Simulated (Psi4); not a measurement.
# A workflow on C2H4NOSi (SMILES C[SiH]N=C=O)

Wanted: a structure relaxation (doublet C2H4NOSi, UMP2/def2-SVPD), then a single-point energy (singlet C2H4NOSi+, MP2/def2-SVPD), then a structure relaxation (singlet C2H4NOSi+, MP2/def2-SVPD), then the energy (singlet C2H4NOSi−, MP2/def2-SVPD), then a geometry optimisation (singlet C2H4NOSi−, MP2/def2-SVPD) of C2H4NOSi. 

The results are computed with Psi4 1.11.

## 1. The structure to begin with

C2H4NOSi has 9 atoms, charge 0, and is taken as a doublet. SMILES: `C[SiH]N=C=O`. The coordinates come from a PBE0-D4/def2-TZVP relaxation. This is one conformer, not always the lowest. The run starts from this shape.

Bond lengths: C1–Si2 1.865 Å, Si2–N3 1.715 Å, N3–C4 1.195 Å, C4–O5 1.166 Å, C1–H6 1.094 Å, C1–H7 1.091 Å, C1–H8 1.092 Å, Si2–H9 1.490 Å. Some angles: C1–Si2–N3 109.4°, Si2–N3–C4 161.1°, N3–C4–O5 178.3°, C1–Si2–H9 111.9°, N3–Si2–H9 107.3°, Si2–C1–H6 110.2°, Si2–C1–H7 111.1°, Si2–C1–H8 110.1°, H6–C1–H7 108.5°, H6–C1–H8 108.5°.

## 2. A geometry optimisation at UMP2/def2-SVPD (density fitting, density fitting for correlation) (run 1)

The input, c2h4nosi.in:

```
memory 1600 MB

molecule molecule1 {
  0 2
  C
  Si 1 1.865262
  N 2 1.714895 1 109.40618
  C 3 1.194519 2 161.06605 1 127.59318
  O 4 1.165719 1 158.81374 2 -158.0032
  H 1 1.094036 2 110.20008 3 58.13952
  H 1 1.091442 6 108.48838 2 121.80719
  H 1 1.092321 7 108.42025 6 -117.63892
  H 2 1.490162 3 107.2829 4 -110.85458
  units angstrom
  symmetry c1
}

set globals {
  basis           def2-SVPD
  reference       uhf
  num_frozen_docc 9
}

e, wfn = opt('mp2', return_wfn=True)
print_variables()
```

Launch:

```console
$ psi4 c2h4nosi.in c2h4nosi.out -n 1
```

c2h4nosi.out:

```text
[...]
  Running in c1 symmetry.
[...]
  Nuclear repulsion =  190.777446372872902
[...]
  Multiplicity = 2
[...]
  Nalpha       = 23
  Nbeta        = 22
[...]
    Number of basis functions: 139
[...]
   @DF-UHF iter   1:  -495.94551601749936   -8.90310e-01   3.85705e-03 DIIS/ADIIS
[...]
	Warning: cc_lambda option is changed to TRUE
	For this residual convergence, default PCG convergence is:     1.00e-07
[...]
	DF-SCS-MP2 Total Energy (a.u.)     :  -496.78430078219577
	DF-SOS-MP2 Total Energy (a.u.)     :  -496.77557478963854
[...]
	Warning: cc_lambda option is changed to TRUE
	For this residual convergence, default PCG convergence is:     1.00e-07
[...]
	Warning: cc_lambda option is changed to TRUE
	For this residual convergence, default PCG convergence is:     1.00e-07
[...]
   @DF-UHF iter  17:  -496.08857759422989    3.97904e-13   7.30874e-11 DIIS
[...]
   @S^2 Observed:                7.544875396E-01
[...]
    Orbital Energies [Eh]
    ---------------------
    Alpha Occupied:
       1A    -68.809724     2A    -20.612051     3A    -15.588594
       4A    -11.421422     5A    -11.238013     6A     -6.172843
       7A     -4.288921     8A     -4.280812     9A     -4.279490
      10A     -1.440343    11A     -1.234449    12A     -0.958953
      13A     -0.816018    14A     -0.719798    15A     -0.648735
      16A     -0.645992    17A     -0.614502    18A     -0.579182
      19A     -0.564237    20A     -0.503150    21A     -0.478006
      22A     -0.437141    23A     -0.332600
    Alpha Virtual:
      24A      0.080889    25A      0.094600    26A      0.110383
[...]
  @DF-UHF Final Energy:  -496.08857759422989
   => Energetics <=
    Nuclear Repulsion Energy =            188.3505053447684077
    One-Electron Energy =               -1056.0405079411925726
    Two-Electron Energy =                 371.6014250021942757
    Total Energy =                       -496.0885775942298892
  UHF NO Occupations:
  HONO-2 :   21  A 1.9995807
  HONO-1 :   22  A 1.9984256
[...]
 Multipole Moments:
 ------------------------------------------------------------------------------------
     Multipole            Electronic (a.u.)      Nuclear  (a.u.)        Total (a.u.)
 ------------------------------------------------------------------------------------
 L = 1.  Multiply by 2.5417464519 to convert [e a0] to [Debye]
 Dipole X            :          1.5652472           -1.6857507           -0.1205035
 Dipole Y            :         -4.5673288            5.5075359            0.9402071
 Dipole Z            :          6.0838742           -6.8275242           -0.7436499
 Magnitude           :                                                    1.2047928
[...]
	DF-SCS-MP2 Total Energy (a.u.)     :  -496.78610874116930
	DF-SOS-MP2 Total Energy (a.u.)     :  -496.77735079137096
	DF-SCS(N)-MP2 Total Energy (a.u.)  :  -496.41456745231176
[...]
	DF-MP2 Total Energy (a.u.)         :  -496.80362464076603
[...]
    Final optimized geometry and variables:
    Molecular point group: c1
    Full point group: C1
    Geometry (in Angstrom), charge = 0, multiplicity = 2:
    C
    SI            1    1.878872
    N             2    1.749584      1  108.554347
    C             3    1.213022      2  158.690160      1  133.385772
    O             4    1.182532      1  160.286871      2 -156.179556
    H             1    1.101350      2  110.119078      3   58.188258
    H             1    1.099047      6  108.175287      2  121.790957
    H             1    1.099860      7  108.286735      6 -117.208946
    H             2    1.485722      3  107.266522      4 -105.479705
  Variable Map:
[...]
```

Standard output:

```text
Optimizer: Optimization complete!
```

Wall time 2.4 min (1 thread of Intel Xeon Platinum 8375C at 2.90GHz (Ice Lake), shared host); peak memory 0.74 GiB.

Step by step:

```
step  energy from the first frame kept (eV)  largest force (eV/Å)
   0                                 0.0000                1.7456
   1                                -0.0492                0.2786
   2                                -0.0504                0.0942
   3                                -0.0506                0.0253
   4                                -0.0506                0.0259
   5                                -0.0507                0.0158
   6                                -0.0507                0.0212
   7                                -0.0508                0.0163
   8                                -0.0509                0.0193
   9                                -0.0509                0.0145
```

After the run. Bond lengths: C1–Si2 1.879 Å, Si2–N3 1.750 Å, N3–C4 1.213 Å, C4–O5 1.183 Å, C1–H6 1.101 Å, C1–H7 1.099 Å, C1–H8 1.100 Å, Si2–H9 1.486 Å. Some angles: C1–Si2–N3 108.6°, Si2–N3–C4 158.7°, N3–C4–O5 177.7°, C1–Si2–H9 111.9°, N3–Si2–H9 107.3°, Si2–C1–H6 110.1°, Si2–C1–H7 111.3°, Si2–C1–H8 110.6°, H6–C1–H7 108.2°, H6–C1–H8 108.3°.

## 3. The singlet cation: the energy at MP2/def2-SVPD (density fitting, density fitting for correlation) (run 2)

The input, c2h4nosi.dat:

```
memory 1600 MB

molecule system {
  1 1
  C     -0.43367514     1.80560308     2.37941841
  Si    -0.03070049     1.38835155    -1.12343084
  N      0.28525983    -1.83880179    -1.76905577
  C     -0.06080194    -3.85279063    -2.80762846
  O     -0.34178909    -5.85390477    -3.76172662
  H      1.19634593     0.99606330     3.38901216
  H     -2.15224310     0.85731016     3.05821938
  H     -0.56703122     3.82238116     2.86387994
  H      2.28666877     2.65866702    -2.07146298
  units au
  symmetry c1
}

set {
  num_frozen_docc 9
}

energy('mp2/def2-SVPD')
```

Launch:

```console
$ psi4 -n 1 c2h4nosi.dat c2h4nosi.out
```

c2h4nosi.out:

```text
[...]
  Running in c1 symmetry.
[...]
  Nuclear repulsion =  188.350502014346318
[...]
  Multiplicity = 1
[...]
  Nalpha       = 22
  Nbeta        = 22
[...]
    Number of basis functions: 139
[...]
   @DF-RHF iter   1:  -495.62931254350212   -7.14543e-01   3.96985e-03 ADIIS/DIIS
[...]
   @DF-RHF iter  14:  -495.79275229396313   -2.01226e-11   7.74652e-09 DIIS
[...]
    Orbital Energies [Eh]
    ---------------------
    Doubly Occupied:
       1A    -69.104110     2A    -20.804480     3A    -15.800949
       4A    -11.620559     5A    -11.450381     6A     -6.460286
       7A     -4.571579     8A     -4.568659     9A     -4.567738
      10A     -1.620944    11A     -1.440088    12A     -1.162628
      13A     -1.025954    14A     -0.897252    15A     -0.838180
      16A     -0.824221    17A     -0.822363    18A     -0.773359
      19A     -0.762529    20A     -0.712595    21A     -0.655733
      22A     -0.637912
[...]
  @DF-RHF Final Energy:  -495.79275229396313
   => Energetics <=
    Nuclear Repulsion Energy =            188.3505020143463184
    One-Electron Energy =               -1046.0415074710106182
    Two-Electron Energy =                 361.8982531627011099
    Total Energy =                       -495.7927522939631331
[...]
 Multipole Moments:
 ------------------------------------------------------------------------------------
     Multipole            Electronic (a.u.)      Nuclear  (a.u.)        Total (a.u.)
 ------------------------------------------------------------------------------------
 L = 1.  Multiply by 2.5417464519 to convert [e a0] to [Debye]
 Dipole X            :         -0.8991455            0.5512459           -0.3478996
 Dipole Y            :         -3.5897811            6.3838898            2.7941087
 Dipole Z            :         -5.5305080            6.2234918            0.6929837
 Magnitude           :                                                    2.8997076
[...]
```

Run time: 2.9 s. Hardware: 1 thread of Intel Xeon Platinum 8375C at 2.90GHz (Ice Lake), shared host; peak memory 0.27 GiB.

## 4. The singlet cation: a structure relaxation at MP2/def2-SVPD (density fitting, density fitting for correlation) (run 3)

The input, input.inp:

```
memory 1.6 GB

molecule m {
  1 1
  C
  Si 1 r2
  N 2 r3 1 a3
  C 3 r4 2 a4 1 d4
  O 4 r5 1 a5 2 d5
  H 1 r6 2 a6 3 d6
  H 1 r7 6 a7 2 d7
  H 1 r8 7 a8 6 d8
  H 2 r9 3 a9 4 d9

  r2 = 1.878873
  r3 = 1.749584
  a3 = 108.55435
  r4 = 1.213022
  a4 = 158.69015
  d4 = 133.38577
  r5 = 1.182532
  a5 = 160.28688
  d5 = -156.17944
  r6 = 1.10135
  a6 = 110.11908
  d6 = 58.18822
  r7 = 1.099047
  a7 = 108.17525
  d7 = 121.7909
  r8 = 1.099859
  a8 = 108.28676
  d8 = -117.20897
  r9 = 1.485723
  a9 = 107.2665
  d9 = -105.47972
  symmetry c1
}

set basis def2-SVPD
set geom_maxiter 50
set num_frozen_docc 9

e_tot, wfn = optimize('mp2', return_wfn=True)
```

Launch:

```console
$ psi4 input.inp input.out -n 1
```

input.out:

```text
Psi4 1.11 release

gradient() will perform analytic gradient computation.
    SCF Algorithm Type (re)set to DF.

   => Loading Basis Set <=

    Name: DEF2-SVPD
    Role: ORBITAL
    Keyword: BASIS

         ---------------------------------------------------------
                                   SCF
                              RHF Reference
                        1 Threads,   1525 MiB Core
         ---------------------------------------------------------

  ==> Geometry <==

    Molecular point group: c1
    Full point group: C1

    Geometry (in Angstrom), charge = 1, multiplicity = 1:

[... 98 lines left out ...]
   @DF-RHF iter   4:  -495.79201752521641   -2.85871e-03   2.05744e-04 ADIIS/DIIS
[... 9 lines left out ...]
   @DF-RHF iter  14:  -495.79275229872303   -1.96678e-11   7.74654e-09 DIIS
[... 42 lines left out ...]
    Nuclear Repulsion Energy =            188.3504820928727952
[... 130 lines left out ...]
    CGRSolver converged.
[... 35 lines left out ...]
	 SCS Total Energy          =    -496.4919204256036664 [Eh]
[... 48 lines left out ...]
   @DF-RHF iter   8:  -495.84437981116724   -7.95808e-13   1.68816e-09 DIIS
[... 42 lines left out ...]
    Total Energy =                       -495.8443798111672436
[... 79 lines left out ...]
	 Opposite-Spin Energy      =      -0.5246250906883373 [Eh]
[... 68 lines left out ...]
	  Convergence Criteria     1.00e-06 *    3.00e-04 *             o    1.20e-03 *             o
[... 51 lines left out ...]
PsiException: Could not converge geometry optimization in 50 iterations.

psi4.driver.p4util.exceptions.OptimizationConvergenceError: Could not converge geometry optimization in 50 iterations.

Printing out the relevant lines from the Psithon --> Python processed input file:
    ""","m")
    core.IO.set_default_namespace("m")
    core.set_global_option("BASIS", "def2-SVPD")
    core.set_global_option("GEOM_MAXITER", 50)
    core.set_global_option("NUM_FROZEN_DOCC", 9)
--> e_tot, wfn = optimize('mp2', return_wfn=True)

!-------------------------------------------------------------!
!                                                             !
!  Could not converge geometry optimization in 50 iterations. !
!                                                             !
!-------------------------------------------------------------!

    Psi4 run time: 0:04:25.90

[set-up sections that repeat, and orbital energies of the middle runs, are left out above]
```

Run time: 4.5 min. Hardware: 1 thread of Intel Xeon Platinum 8375C at 2.90GHz (Ice Lake), shared host; peak memory 0.37 GiB.

No converged result was reached.

[end of part 1 of 2]
